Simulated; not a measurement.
# Magnesium, beta-Sn type under r²SCAN: ground state and equation of state, part 2 of 2

The plan for magnesium in the beta-Sn type structure: relax it, solve it on a dense k-mesh, switch on spin-orbit coupling, then scale the cell to 7 volumes from 88 to 112 % of the relaxed one and try a fit of the equation of state. The k-meshes are 12×12×8 for the relaxation; 21×21×10 for the dense run; 13×13×6 for spin-orbit coupling; 14×14×7 for the volumes.

DFT, r2SCAN, plane waves (500 eV) with PAW, scalar-relativistic. The steps go on from the part before.

### 4 Spin-orbit coupling switched on

input.yaml reads:

```yaml
crystal:
  lattice:
    - [-2.1450032524, 1.764217795, 1.5733641503]
    - [1.764217795, -2.1450032524, 1.5733641503]
    - [3.9464567313, 3.9464567313, -2.270773413]
  atoms:
    - { symbol: Mg, position: [0.958336672, 0.041663328, 0.0] }
    - { symbol: Mg, position: [0.791663328, 0.208336672, 0.5] }
hamiltonian:
  xc: r2scan
  pseudopotentials:
    kind: paw_fr
    paw:
      Mg: "pseudopotentials/Mg.paw"
basis:
  ecutwfc: 500
  fft_grid_basis: typed
kpoints:
  mp_grid: { grid: [13, 13, 6], shift: [0, 0, 0] }
magnetization:
  noncollinear: true
  spin_orbit: true
scf:
  occupations: { method: fermi_dirac, width: 0.1 }
```

On the command line:

```bash
dft run input.yaml --threads 1 --pin off --max-ram 3584MiB --backend cpu --events-out ev --progress --plain --runs-dir out
```

What it wrote, shortened:

```text
[...]
Pseudopotentials: kind: paw_fr
Pseudopotential: Mg, paw_fr, valence charge 10, recommended cutoff 500 eV (meta_gga), <dir>
Functional definition: r2SCAN
[...]
non-collinear run that drives no moment, with spin-orbit: no starting moment large enough to seed its density (crystal.atoms[].spin), no starting occupations that ask for one, no magnetisation constraint and no magnetic field, so the semilocal B_xc is pinned to zero
[...]
SCF converged after 7 iterations
Magnetization: |M| = 0.0000 μB,  M = (+0.0000, +0.0000, +0.0000) μB
Absolute magnetization: 0.0000 μB (∫|m|)
  site 0: m = (+0.0000, +0.0000, +0.0000) μB, |m| = 0.0000 μB  (R = 1.30 Å)
  site 1: m = (+0.0000, +0.0000, +0.0000) μB, |m| = 0.0000 μB  (R = 1.30 Å)
Free energy (F): -3852.660304 eV
[...]
E sigma→0 (E₀):  -3852.644965 eV
Entropy (-TS):   -0.030678 eV (-15.339 meV/atom)
Fermi energy:    5.823042 eV
[...]
```

Wall time 1.8 min (1 thread of Intel Xeon Platinum 8259CL at 2.50GHz (Skylake/Cascade Lake), shared host); peak memory 1 GiB.

Side by side:

```
                          scalar-relativistic      with spin-orbit coupling
         k-mesh                      21×21×10                       13×13×6
gap on the mesh  none (levels filled in part)  none (levels filled in part)
```

The meshes differ, so small differences between the columns need not come from spin-orbit coupling.

### 5 Volume × 0.88

input.yaml reads:

```yaml
crystal:
  lattice:
    - [-2.0555222354, 1.690621635, 1.5077296464]
    - [1.690621635, -2.0555222354, 1.5077296464]
    - [3.7818262295, 3.7818262295, -2.1760457644]
  atoms:
    - { symbol: Mg, position: [0.958336672, 0.041663328, 0.0] }
    - { symbol: Mg, position: [0.791663328, 0.208336672, 0.5] }
hamiltonian:
  xc: r2scan
  pseudopotentials:
    kind: paw
    paw:
      Mg: "pseudopotentials/Mg.paw"
basis:
  ecutwfc: 500
  fft_grid_basis: typed
kpoints:
  mp_grid: { grid: [14, 14, 7], shift: [0, 0, 0] }
magnetization:
  spin_polarized: false
scf:
  occupations: { method: fermi_dirac, width: 0.1 }
  lower_state_search: "off"
output:
  stress: true
```

On the command line:

```bash
dft run input.yaml --threads 1 --pin off --max-ram 3584MiB --backend cpu --events-out ev --progress --plain --runs-dir out
```

What it wrote, shortened:

```text
[...]
[... 3 set-up lines as earlier in the session ...]
[...]
Crystal: 2 atoms, lattice volume = 39.746 Å³
Basis set: ecut = 500 eV, 1005 PW (Γ), exchange–correlation on 96×96×180 points (64 copies of the dense FFT grid, shifted against one another)
[...]
SCF converged after 6 iterations
Free energy (F): -3852.726652 eV
[...]
E sigma→0 (E₀):  -3852.716796 eV
Entropy (-TS):   -0.019713 eV (-9.856 meV/atom)
Fermi energy:    6.958487 eV
[...]
--- Stress (GPa, compression-positive) ---
        6.720031       0.723678       0.119792
        0.723678       6.720031       0.119792
        0.119792       0.119792       6.012998
  P = ⅓ Tr σ = 6.4844 GPa (64.844 kbar)
```

Run time: 32 s. Hardware: 1 thread of Intel Xeon Platinum 8259CL at 2.50GHz (Skylake/Cascade Lake), shared host; peak memory 0.75 GiB.

### 6 Volume × 0.92

Edit input.yaml of step 5 so:

```diff
@@ -2,5 +2,5 @@
   lattice:
-    - [-2.0555222354, 1.690621635, 1.5077296464]
-    - [1.690621635, -2.0555222354, 1.5077296464]
-    - [3.7818262295, 3.7818262295, -2.1760457644]
+    - [-2.0862061955, 1.7158585144, 1.5302363922]
+    - [1.7158585144, -2.0862061955, 1.5302363922]
+    - [3.83827972, 3.83827972, -2.2085288483]
   atoms:
```

On the command line:

```bash
dft run input.yaml --threads 1 --pin off --max-ram 3584MiB --backend cpu --events-out ev --progress --plain --runs-dir out
```

What it wrote, shortened:

```text
[...]
[... 3 set-up lines as earlier in the session ...]
[...]
Crystal: 2 atoms, lattice volume = 41.553 Å³
Basis set: ecut = 500 eV, 1087 PW (Γ), exchange–correlation on 96×96×180 points (64 copies of the dense FFT grid, shifted against one another)
[...]
SCF converged after 6 iterations
Free energy (F): -3852.784673 eV
[...]
E sigma→0 (E₀):  -3852.774409 eV
Entropy (-TS):   -0.020528 eV (-10.264 meV/atom)
Fermi energy:    6.551831 eV
[...]
--- Stress (GPa, compression-positive) ---
        4.106066       0.645132       0.108683
        0.645132       4.106066       0.108683
        0.108683       0.108683       3.464932
  P = ⅓ Tr σ = 3.8924 GPa (38.924 kbar)
```

It took 24 s on 1 thread of Intel Xeon Platinum 8259CL at 2.50GHz (Skylake/Cascade Lake), shared host; peak memory 0.76 GiB.

### 7 Volume × 0.96

Edit input.yaml of step 6 so:

```diff
@@ -2,5 +2,5 @@
   lattice:
-    - [-2.0862061955, 1.7158585144, 1.5302363922]
-    - [1.7158585144, -2.0862061955, 1.5302363922]
-    - [3.83827972, 3.83827972, -2.2085288483]
+    - [-2.1160131682, 1.7403740911, 1.5520998659]
+    - [1.7403740911, -2.1160131682, 1.5520998659]
+    - [3.8931196966, 3.8931196966, -2.2400835236]
   atoms:
```

On the command line:

```bash
dft run input.yaml --threads 1 --pin off --max-ram 3584MiB --backend cpu --events-out ev --progress --plain --runs-dir out
```

What it wrote, shortened:

```text
[...]
[... 3 set-up lines as earlier in the session ...]
[...]
Crystal: 2 atoms, lattice volume = 43.360 Å³
Basis set: ecut = 500 eV, 1099 PW (Γ), exchange–correlation on 96×96×180 points (64 copies of the dense FFT grid, shifted against one another)
[...]
SCF converged after 6 iterations
Free energy (F): -3852.816182 eV
[...]
E sigma→0 (E₀):  -3852.805501 eV
Entropy (-TS):   -0.021363 eV (-10.681 meV/atom)
Fermi energy:    6.177160 eV
[...]
--- Stress (GPa, compression-positive) ---
        1.960538       0.578614       0.099446
        0.578614       1.960538       0.099446
        0.099446       0.099446       1.376309
  P = ⅓ Tr σ = 1.7658 GPa (17.658 kbar)
```

Run time: 26 s. Hardware: 1 thread of Intel Xeon Platinum 8259CL at 2.50GHz (Skylake/Cascade Lake), shared host; peak memory 0.77 GiB.

### 8 Volume × 1.0

Edit input.yaml of step 7 so:

```diff
@@ -2,5 +2,5 @@
   lattice:
-    - [-2.1160131682, 1.7403740911, 1.5520998659]
-    - [1.7403740911, -2.1160131682, 1.5520998659]
-    - [3.8931196966, 3.8931196966, -2.2400835236]
+    - [-2.1450032524, 1.764217795, 1.5733641503]
+    - [1.764217795, -2.1450032524, 1.5733641503]
+    - [3.9464567313, 3.9464567313, -2.270773413]
   atoms:
@@ -26 +26,5 @@
   stress: true
+  write_density: true
+  write_potential: true
+  elf: true
+  volumetric_format: npy
```

On the command line:

```bash
dft run input.yaml --threads 1 --pin off --max-ram 3584MiB --backend cpu --events-out ev --progress --plain --runs-dir out
```

What it wrote:

```text
[... 9 set-up lines as earlier in the session ...]
Crystal: 2 atoms, lattice volume = 45.166 Å³
Basis set: ecut = 500 eV, 1117 PW (Γ), exchange–correlation on 96×96×180 points (64 copies of the dense FFT grid, shifted against one another)
Bands: 14, of which v1, the nominal top of the filled ones, is band 10 counted from 1 (9 counted from 0)
[... 1 set-up line as earlier in the session ...]
Space group: C2/c (ITA 15), of the structure as read, at distance tolerance 3.6e-5 Å
k-points: 372 of 1372
[... 7 set-up lines as earlier in the session ...]
SCF iter   1: F=-3852.819574 eV  HF=-3852.817417 eV  |F-HF|=2.16e-3  |Δ(HF+E_count)|=         —  Δρ=7.46e-3  dr2=8.09e-3  dr2_τ=6.49e-4  ethr=1.77e-3  ⟨swp⟩=5.0  Hψ=29444  notcnv=0
preconditioner: auto → none  [metal: Δε(μ)=0.000 eV  Ē_g=7.478 eV  σ=0.100 eV  W_gap=0.00  n_scr=8 (ndim 8)  ℏωp=11.1 eV  f_vac=0.000  D(μ)=0.66/eV (n_scr^D=2)  sad-step TF]
SCF iter   2: F=-3852.825536 eV  HF=-3852.825278 eV  |F-HF|=2.57e-4  |Δ(HF+E_count)|=   7.86e-3  Δρ=3.11e-3  dr2=2.00e-3  dr2_τ=5.81e-5  ethr=4.05e-5  ⟨swp⟩=2.0  Hψ=14880  notcnv=0
SCF iter   3: F=-3852.825911 eV  HF=-3852.825841 eV  |F-HF|=6.99e-5  |Δ(HF+E_count)|=   5.63e-4  Δρ=6.50e-4  dr2=1.23e-4  dr2_τ=4.14e-6  ethr=9.99e-6  ⟨swp⟩=2.5  Hψ=10120  notcnv=0
SCF iter   4: F=-3852.825916 eV  HF=-3852.825915 eV  |F-HF|=8.52e-7  |Δ(HF+E_count)|=   7.38e-5  Δρ=4.80e-5  dr2=8.53e-7  dr2_τ=2.95e-8  ethr=6.14e-7  ⟨swp⟩=1.9  Hψ=7482  notcnv=0
SCF iter   5: F=-3852.825916 eV  HF=-3852.825916 eV  |F-HF|=7.52e-9  |Δ(HF+E_count)|=   7.90e-7  Δρ=5.14e-6  dr2=8.36e-9  dr2_τ=4.48e-10  ethr=4.27e-9  ⟨swp⟩=3.0  Hψ=9217  notcnv=0
SCF iter   6: F=-3852.825916 eV  HF=-3852.825916 eV  |F-HF|=9.09e-13  |Δ(HF+E_count)|=   1.00e-8  Δρ=3.60e-7  dr2=7.39e-11  dr2_τ=2.81e-12  ethr=4.18e-11  ⟨swp⟩=5.0  Hψ=27736  notcnv=0
SCF 1 converged in 6 iterations: F = -3852.825916 eV  dr2 = 7.39e-11
SCF converged after 6 iterations
Free energy (F): -3852.825916 eV
Harris-Foulkes:  -3852.825916 eV  (|F-HF|=9.09e-13)
Internal energy: -3852.803705 eV  (E = F + TS)
E sigma→0 (E₀):  -3852.814811 eV
Entropy (-TS):   -0.022210 eV (-11.105 meV/atom)
Fermi energy:    5.830756 eV
--- Per-component energies (eV) ---
  E_band       = -740.500076
  E_kinetic    = 148.779263
  E_local      = -3230.674674  (includes V_loc(G=0)·N_el)
  E_nonlocal   = 191.745734
  E_hartree    = 1154.005978
  E_xc         = -52.853755
  E_vxc        = -76.727824  (∫ρ·V_xc dr)
  E_paw        = -592.494006  (= ΣΔE_a)
  E_vpaw       = -86.636431  (= ΣTr[D̂ρ^β])
  E_aug_tail   = -0.000003  (compensation charges beyond the density's cutoff)
  E_vtau       = 5.001809  (kinetic-family band-sum trace: ∫τ·v_τ [+ j·A + Jᵃ·Aᵃ] dr)
  E_ewald      = -1471.259826
  E_core_change = -0.052416  (= ΣΔE_core)
  E_smearing   = -0.022210  (= −TS)
  E_closure    = 0.000000  (closes the sum)
  Σ components = -3852.825916   (vs F -3852.825916, Δ=0.00e0)
--- Stress (GPa, compression-positive) ---
        0.195506       0.521885       0.091711
        0.521885       0.195506       0.091711
        0.091711       0.091711      -0.339185
  P = ⅓ Tr σ = 0.0173 GPa (0.173 kbar)
--- Band table (eV; the first three rows and the last of 372) ---
  k-point 0: bands = ["-73.1718", "-73.1683", "-38.2882", "-38.2571", "-38.2568", "-38.2512", "-38.2510", "-38.2500", "-1.6617", "3.9458", "4.7331", "17.4300", "17.4348", "17.6179"]
  k-point 1: bands = ["-73.1716", "-73.1685", "-38.2864", "-38.2568", "-38.2566", "-38.2519", "-38.2515", "-38.2513", "-1.5360", "2.7361", "6.1582", "17.4900", "17.5249", "17.5292"]
  k-point 2: bands = ["-73.1711", "-73.1690", "-38.2811", "-38.2572", "-38.2560", "-38.2557", "-38.2523", "-38.2521", "-1.1600", "1.4241", "8.1161", "15.1288", "17.7888", "17.7935"]
  k-point 371: bands = ["-73.1682", "-73.1680", "-38.2861", "-38.2845", "-38.2617", "-38.2613", "-38.2593", "-38.2592", "4.3280", "4.4526", "5.5319", "5.6503", "13.8564", "14.0937"]
```

Wall time 39 s (1 thread of Intel Xeon Platinum 8259CL at 2.50GHz (Skylake/Cascade Lake), shared host); peak memory 0.79 GiB.

Axes a, b and c in the maps are those of this run's conventional cell (a, b, c = 3.192, 5.528, 5.118 Å).

Density in a lattice plane of the grid's cell (edges 5.53 and 5.12 Å, at 0.000 of the third edge), which holds Mg.

Ten even steps from '0' (0.08 e/Å³) to '9' (28.34 e/Å³):
```
410000000000000000000145
000000000000000000000000
000000000000000000000000
000000000000000000000000
000000000000000000000000
000000000000000000000000
000000000000000000000000
000001454100000000000000
000002797200000000000000
000001454100000000000000
000000000000000000000000
000000000000000000000000
000000000000000000000000
000000000000000000000000
000000000000000000000000
000000000000000000000000
410000000000000000000145
720000000000000000000279
```
Columns run along the first of these edges and rows up along the second, over one cell in 24 and 18 even steps from the bottom left corner. Atoms in the plane (fractional): Mg at (0.96, 0.00), Mg at (0.29, 0.50).

ELF in the same plane.

Ten even steps from '0' (0.05) to '9' (0.70):
```
551038999988776665201454
410158999988766666400144
001478999988766666631000
246788888887766666665422
888764222456666666778888
987410000013666666788999
985101454100466666788999
983015545410256667788999
983035323520156667788999
983015545410256667788999
985101454100466666788999
987410000013666666788999
888764222456666666778888
246788888887766666665422
001478999988766666631000
410158999988766666400144
551038999988776665201454
353038999988776665102532
```
Columns run along the first of these edges and rows up along the second, over one cell in 24 and 18 even steps from the bottom left corner. Atoms in the plane (fractional): Mg at (0.96, 0.00), Mg at (0.29, 0.50).

Both are smooth fields of the valence electrons: close to the nuclei they are not physical.

The highest ELF values outside the cores: 0.70 between the atoms, 1.8 Å from Mg.

### 9 Volume × 1.04

Edit input.yaml of step 8 so:

```diff
@@ -2,5 +2,5 @@
   lattice:
-    - [-2.1450032524, 1.764217795, 1.5733641503]
-    - [1.764217795, -2.1450032524, 1.5733641503]
-    - [3.9464567313, 3.9464567313, -2.270773413]
+    - [-2.1732302164, 1.7874338494, 1.5940686845]
+    - [1.7874338494, -2.1732302164, 1.5940686845]
+    - [3.9983897491, 3.9983897491, -2.3006554373]
   atoms:
@@ -26,5 +26 @@
   stress: true
-  write_density: true
-  write_potential: true
-  elf: true
-  volumetric_format: npy
```

On the command line:

```bash
dft run input.yaml --threads 1 --pin off --max-ram 3584MiB --backend cpu --events-out ev --progress --plain --runs-dir out
```

What it wrote, shortened:

```text
[...]
[... 3 set-up lines as earlier in the session ...]
[...]
Crystal: 2 atoms, lattice volume = 46.973 Å³
Basis set: ecut = 500 eV, 1165 PW (Γ), exchange–correlation on 96×96×180 points (64 copies of the dense FFT grid, shifted against one another)
[...]
SCF converged after 6 iterations
Free energy (F): -3852.817735 eV
[...]
E sigma→0 (E₀):  -3852.806202 eV
Entropy (-TS):   -0.023066 eV (-11.533 meV/atom)
Fermi energy:    5.509471 eV
[...]
--- Stress (GPa, compression-positive) ---
       -1.258158       0.473290       0.085178
        0.473290      -1.258158       0.085178
        0.085178       0.085178      -1.749440
  P = ⅓ Tr σ = -1.4219 GPa (-14.219 kbar)
```

Run time: 32 s. Hardware: 1 thread of Intel Xeon Platinum 8259CL at 2.50GHz (Skylake/Cascade Lake), shared host; peak memory 0.78 GiB.

### 10 Volume × 1.08

Edit input.yaml of step 9 so:

```diff
@@ -2,5 +2,5 @@
   lattice:
-    - [-2.1732302164, 1.7874338494, 1.5940686845]
-    - [1.7874338494, -2.1732302164, 1.5940686845]
-    - [3.9983897491, 3.9983897491, -2.3006554373]
+    - [-2.2007423803, 1.8100619965, 1.6142489114]
+    - [1.8100619965, -2.2007423803, 1.6142489114]
+    - [4.049007651, 4.049007651, -2.3297807499]
   atoms:
```

On the command line:

```bash
dft run input.yaml --threads 1 --pin off --max-ram 3584MiB --backend cpu --events-out ev --progress --plain --runs-dir out
```

What it wrote, shortened:

```text
[...]
[... 3 set-up lines as earlier in the session ...]
[...]
Crystal: 2 atoms, lattice volume = 48.779 Å³
Basis set: ecut = 500 eV, 1237 PW (Γ), exchange–correlation on 96×96×192 points (64 copies of the dense FFT grid, shifted against one another)
[...]
SCF converged after 6 iterations
Free energy (F): -3852.794806 eV
[...]
E sigma→0 (E₀):  -3852.782844 eV
Entropy (-TS):   -0.023924 eV (-11.962 meV/atom)
Fermi energy:    5.210608 eV
[...]
--- Stress (GPa, compression-positive) ---
       -2.455326       0.431239       0.079559
        0.431239      -2.455326       0.079559
        0.079559       0.079559      -2.908289
  P = ⅓ Tr σ = -2.6063 GPa (-26.063 kbar)
```

Wall time 46 s (1 thread of Intel Xeon Platinum 8259CL at 2.50GHz (Skylake/Cascade Lake), shared host); peak memory 0.81 GiB.

### 11 Volume × 1.12

Edit input.yaml of step 10 so:

```diff
@@ -2,5 +2,5 @@
   lattice:
-    - [-2.2007423803, 1.8100619965, 1.6142489114]
-    - [1.8100619965, -2.2007423803, 1.6142489114]
-    - [4.049007651, 4.049007651, -2.3297807499]
+    - [-2.2275833473, 1.832138099, 1.6339368141]
+    - [1.832138099, -2.2275833473, 1.6339368141]
+    - [4.0983906601, 4.0983906601, -2.3581955107]
   atoms:
```

On the command line:

```bash
dft run input.yaml --threads 1 --pin off --max-ram 3584MiB --backend cpu --events-out ev --progress --plain --runs-dir out
```

What it wrote, shortened:

```text
[...]
[... 3 set-up lines as earlier in the session ...]
[...]
Crystal: 2 atoms, lattice volume = 50.586 Å³
Basis set: ecut = 500 eV, 1279 PW (Γ), exchange–correlation on 100×100×192 points (64 copies of the dense FFT grid, shifted against one another)
[...]
SCF converged after 6 iterations
Free energy (F): -3852.759748 eV
[...]
E sigma→0 (E₀):  -3852.747357 eV
Entropy (-TS):   -0.024782 eV (-12.391 meV/atom)
Fermi energy:    4.931854 eV
[...]
--- Stress (GPa, compression-positive) ---
       -3.440156       0.394555       0.074675
        0.394555      -3.440156       0.074675
        0.074675       0.074675      -3.859066
  P = ⅓ Tr σ = -3.5798 GPa (-35.798 kbar)
```

It took 33 s on 1 thread of Intel Xeon Platinum 8259CL at 2.50GHz (Skylake/Cascade Lake), shared host; peak memory 0.83 GiB.

### 12 Fitting the volumes

The cell was scaled evenly, with its shape and the fractional positions fixed.

```csv
V (Å³/atom),E − E₀ (meV/atom),P from the stress (GPa),P from the fit (GPa)
19.873,49.0,6.48,6.45
20.776,20.2,3.89,3.86
21.680,4.7,1.77,1.73
22.583,0.0,0.02,-0.02
23.486,4.3,-1.42,-1.46
24.390,16.0,-2.61,-2.64
25.293,33.7,-3.58,-3.62
```

A third-order Birch-Murnaghan fit gives V₀ = 22.572 Å³/atom, B₀ = 40 GPa and B₀′ = 3.9; it misses no point by more than 0.01 meV/atom.

### 13 Outcome

The summary covers parts 1 to 2.

| quantity | value |
| --- | --- |
| space group (spins left aside) | C2/c (No. 15) |
| conventional cell | a = 3.192 Å, b = 5.528 Å, c = 5.118 Å, β = 90.14° |
| volume | 22.583 Å³/atom |
| shortest distance | 3.150 Å |
| gap on the mesh | none (levels filled in part) |
| relative to hcp | -2 meV/atom |
| V₀, B₀, B₀′ | 22.572 Å³/atom, 40 GPa, 3.9 |

In words: From the guessed start the volume shrank by 7.4 % in 20 steps. What began as beta-Sn type has relaxed into hcp. What follows belongs to that structure, not to the type named at the start. The mesh has less symmetry than the lattice, which may have let the distortion in. It lies 2 meV/atom below the element's reference form at the same level (hcp, from a run of its own), within what mesh and smearing can decide. Levels at the Fermi energy are filled in part, as in a metal. The total energy of the spin-orbit run (on a coarser mesh) lies +84 meV/atom from the scalar one; mesh and treatment of the core enter this figure, so it is no spin-orbit energy. B₀ comes out at 40 GPa; letting shape and positions relax at each volume could only lower it.
